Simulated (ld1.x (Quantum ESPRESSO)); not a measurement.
# Pseudopotential generation for cobalt: PAW, LDA (PW92)

Task: generate the file, and judge it by its errors in other configurations, its logarithmic derivatives, its ghosts and its cutoff.

Method: ld1.x (Quantum ESPRESSO) 7.5, LDA (PW92), scalar-relativistic.

### Step 1. Settings

The settings as typed:

- element: cobalt (Co, Z = 27)
- type: PAW
- frozen core: [Ne]
- valence charge: 17
- reference configuration: 3s2 3p6 3d7 4s2 4p0
- partial waves: 3s (bound): rcut 1.10, rcutus 1.35 bohr; 4s (bound): rcut 1.10, rcutus 1.35 bohr; 3p (bound): rcut 1.20, rcutus 1.35 bohr; 4p (bound, empty): rcut 1.20, rcutus 1.35 bohr; 3d (bound): rcut 1.15, rcutus 1.35 bohr; 3d channel at 4.05 Ry: rcut 1.15, rcutus 1.35 bohr
- local potential: all-electron potential smoothed inside 1.00 bohr (lloc = -1)
- core correction: Bessel-smoothed model core inside 1.15 bohr
- augmentation charge: BESSEL, radius 1.05 bohr

An earlier all-electron run gives the scale for the radii.

All-electron outer shells of the reference configuration (LDA (PW92), scalar-relativistic, ld1.x):

```
shell  level (eV)  outermost node (bohr)  outermost maximum (bohr)
   2s     -897.08                   0.08                      0.21
   2p     -769.44                      –                      0.17
   3s     -101.87                   0.31                      0.67
   3p      -65.52                   0.28                      0.68
   3d       -8.46                      –                      0.66
   4s       -5.67                   0.96                      2.29
   4p       -1.39                   1.05                      3.21
```

### Step 2. The generation run

Contents of Co.in:

```
 &input
   title='Co', zed=27., rel=1, dft='PW', iswitch=3,
   config='[Ar] 3d7 4s2 4p0',
   nld=3, rlderiv=1.50, eminld=-9.0, emaxld=5.0, deld=0.04
 /
 &inputp
   pseudotype=3, lpaw=.true., tm=.true., lloc=-1, rcloc=1.00,
   nlcc=.true., new_core_ps=.true., rcore=1.15,
   which_augfun='BESSEL', rmatch_augfun=1.05,
   file_pseudopw='Co.UPF', file_wfcaegen='ae.wfc', file_wfcncgen='nc.wfc', file_beta='beta', file_chi='chi', file_wfcusgen='us.wfc'
 /
6
3S  1  0   2.00   0.00  1.10  1.35  0.0
4S  2  0   2.00   0.00  1.10  1.35  0.0
3P  2  1   6.00   0.00  1.20  1.35  0.0
4P  3  1   0.00   0.00  1.20  1.35  0.0
3D  3  2   7.00   0.00  1.15  1.35  0.0
3D  3  2   0.00   4.05  1.15  1.35  0.0
 &test
   configts(1)='3s2 3p6 3d7 4s2 4p0'
 /
```

Run with:

```sh
$ ld1.x < Co.in > Co.out
```

The output, Co.out (without the banner and most projector matrices):

```text
     Program LD1 v.7.5
     --------------------------- All-electron run ----------------------------

     Co
     scalar relativistic calculation

     atomic number is 27.00
     dft =PW   lsd =0 sic =0 latt =0  beta=0.20 tr2=1.0E-14
     Exchange-correlation= PW
                           (   1   4   0   0   0   0   0)
     mesh =1193 r(mesh) =  99.89935 a.u. xmin = -7.00 dx = 0.01250
     1 Ry =  13.60569312 eV, c = 137.03599908

     n l     nl                  e(Ry)          e(Ha)          e(eV)
     1 0     1S 1( 2.00)      -556.8791      -278.4396     -7576.7263
     2 0     2S 1( 2.00)       -65.9344       -32.9672      -897.0829
     2 1     2P 1( 6.00)       -56.5530       -28.2765      -769.4428
     3 0     3S 1( 2.00)        -7.4875        -3.7438      -101.8728
     3 1     3P 1( 6.00)        -4.8153        -2.4077       -65.5155
     3 2     3D 1( 7.00)        -0.6219        -0.3109        -8.4612
     4 0     4S 1( 2.00)        -0.4170        -0.2085        -5.6737
     4 1     4P 1( 0.00)        -0.1019        -0.0509        -1.3864

     final scf error:  1.4E-15 reached in  26 iterations

     Etot =   -2781.554957 Ry,   -1390.777478 Ha,  -37844.983144 eV

     Ekin =    2816.198605 Ry,    1408.099303 Ha,   38316.333993 eV
     Encl =   -6668.366426 Ry,   -3334.183213 Ha,  -90727.747225 eV
     Eh   =    1184.410190 Ry,     592.205095 Ha,   16114.721579 eV
     Exc  =    -113.797326 Ry,     -56.898663 Ha,   -1548.291491 eV

     normalization and overlap integrals

     s(1S/1S) =  1.000000  <r> =   0.0563  <r2> =    0.0043  r(max) =   0.0370
     s(2S/2S) =  1.000000  <r> =   0.2560  <r2> =    0.0774  r(max) =   0.2131
     s(2P/2P) =  1.000000  <r> =   0.2252  <r2> =    0.0623  r(max) =   0.1723
     s(3S/3S) =  1.000000  <r> =   0.7752  <r2> =    0.6947  r(max) =   0.6731
     s(3P/3P) =  1.000000  <r> =   0.8170  <r2> =    0.7892  r(max) =   0.6816
     s(3D/3D) =  1.000000  <r> =   1.0710  <r2> =    1.5558  r(max) =   0.6648
     s(4S/4S) =  1.000000  <r> =   2.8691  <r2> =    9.6068  r(max) =   2.2914
     s(4P/4P) =  1.000000  <r> =   4.2681  <r2> =   22.0003  r(max) =   3.2113

     ------------------------ End of All-electron run ------------------------

     --------------------- Generating PAW atomic setup --------------------

      Generating local potential from pseudized AE potential:
      Matching radius rcloc =   1.0000

      Local pseudo, rcloc= 1.004 Estimated cut-off energy=    24.57 Ry

      Computing core charge for nlcc:

       r > 1.15 : true rho core
      Core charge pseudized with two Bessel functions
      Integrated core pseudo-charge :   0.01
      Wfc-us  3S rcutus= 1.355  Estimated cut-off energy=    29.81 Ry
      Wfc-us  4S rcutus= 1.355  Estimated cut-off energy=    61.32 Ry
      Wfc-us  3P rcutus= 1.355  Estimated cut-off energy=    45.86 Ry
      Wfc-us  4P rcutus= 1.355  Estimated cut-off energy=    85.78 Ry
      Wfc-us  3D rcutus= 1.355  Estimated cut-off energy=    62.91 Ry
      Wfc-us  3D rcutus= 1.355  Estimated cut-off energy=   117.05 Ry

     Required augmentation: BESSEL   radius:    1.050000
     Suggested rho cutoff for augmentation:  89.09 Ry

     Estimated PAW energy = -371.314190 Ryd

     The PAW screened D coefficients
     7.80923     5.35572     0.00000     0.00000     0.00000     0.00000
     5.35572     2.50785     0.00000     0.00000     0.00000     0.00000
     0.00000     0.00000    -1.43861     0.51089     0.00000     0.00000
     0.00000     0.00000     0.51089     0.07695     0.00000     0.00000
     0.00000     0.00000     0.00000     0.00000    -1.34794    -0.71502
     0.00000     0.00000     0.00000     0.00000    -0.71502    -6.61580

     The PAW descreened D coefficients (US)
     5.58192     0.82790     0.00000     0.00000     0.00000     0.00000
     0.82790    -0.29396     0.00000     0.00000     0.00000     0.00000
     0.00000     0.00000     5.22265    -0.50288     0.00000     0.00000
     0.00000     0.00000    -0.50288    -0.70993     0.00000     0.00000
     0.00000     0.00000     0.00000     0.00000     6.55653    -1.31126
     0.00000     0.00000     0.00000     0.00000    -1.31126   -15.30202

     ------------------- End of pseudopotential generation -------------------

     [... the all-electron block is printed once more ...]


     Computing logarithmic derivative in   1.50747
     Computing logarithmic derivative in   1.50747
     Computing the partial wave expansion
     R is outside the sphere for l=    0 j= 0.00
     R is outside the sphere for l=    0 j= 0.00
     R is outside the sphere for l=    1 j= 0.00
     R is outside the sphere for l=    1 j= 0.00
     R is outside the sphere for l=    2 j= 0.00
     R is outside the sphere for l=    2 j= 0.00

     ---------------------- Testing the pseudopotential ----------------------

     Co
     scalar relativistic calculation

     atomic number is 27.00   valence charge is 17.00
     dft = SLA  PW   NOGX NOGC   lsd =0 sic =0 latt =0  beta=0.20 tr2=1.0E-14
     mesh =1193 r(mesh) =  99.89935 xmin = -7.00 dx = 0.01250

     n l     nl             e AE (Ry)        e PS (Ry)    De AE-PS (Ry)
     1 0     3S   1( 2.00)       -7.48751       -7.48747       -0.00004
     2 1     3P   1( 6.00)       -4.81530       -4.81524       -0.00006
     3 2     3D   1( 7.00)       -0.62189       -0.62184       -0.00005
     2 0     4S   1( 2.00)       -0.41701       -0.41701       -0.00000
     3 1     4P   1( 0.00)       -0.10190       -0.10189       -0.00001

     eps = 7.4E-16  iter =  9

     Etot =   -2781.554957 Ry,   -1390.777478 Ha,  -37844.983144 eV
     Etotps =  -371.314048 Ry,    -185.657024 Ha,   -5051.984991 eV

     Ekin =     328.759542 Ry,     164.379771 Ha,    4473.001446 eV
     Encl =    -837.469973 Ry,    -418.734987 Ha,  -11394.359456 eV
     Ehrt =     251.193938 Ry,     125.596969 Ha,    3417.667633 eV
     Ecxc =    -113.797555 Ry,     -56.898778 Ha,   -1548.294614 eV
     (Ecc =      -0.001876 Ry,      -0.000938 Ha,      -0.025527 eV)

     ---------------------- End of pseudopotential test ----------------------
```

Run time: 2.4 s. Hardware: 1 thread, shared host. (Generation and the later configuration tests together.)

All-electron and pseudo partial waves u(r) = r·R(r), from the program's wave files:

```csv
r (bohr),3s AE,3s PS,4p AE,4p PS
0.068,0.0623,0.2229,-0.0692,0.0123
0.135,-0.5753,0.4350,-0.1043,0.0466
0.202,-0.6388,0.6324,-0.0728,0.0979
0.270,-0.2990,0.8112,-0.0078,0.1598
0.338,0.1703,0.9629,0.0607,0.2226
0.405,0.5970,1.0820,0.1162,0.2765
0.473,0.9254,1.1696,0.1542,0.3160
0.540,1.1334,1.2223,0.1734,0.3350
0.608,1.2411,1.2426,0.1765,0.3322
0.675,1.2676,1.2323,0.1668,0.3088
0.742,1.2380,1.1953,0.1474,0.2687
0.810,1.1704,1.1352,0.1207,0.2162
0.878,1.0806,1.0576,0.0893,0.1577
0.945,0.9816,0.9696,0.0555,0.0996
1.013,0.8783,0.8739,0.0198,0.0442
1.080,0.7788,0.7783,-0.0159,-0.0046
1.148,0.6835,0.6842,-0.0518,-0.0480
1.215,0.5968,0.5973,-0.0865,-0.0857
1.283,0.5171,0.5172,-0.1204,-0.1204
1.350,0.4469,0.4469,-0.1524,-0.1524
1.418,0.3838,0.3838,-0.1833,-0.1833
1.485,0.3292,0.3292,-0.2121,-0.2121
1.553,0.2809,0.2809,-0.2397,-0.2397
1.620,0.2397,0.2397,-0.2651,-0.2651
1.688,0.2036,0.2036,-0.2891,-0.2891
1.755,0.1730,0.1730,-0.3112,-0.3112
```

(Continued in part 2 of 2.)
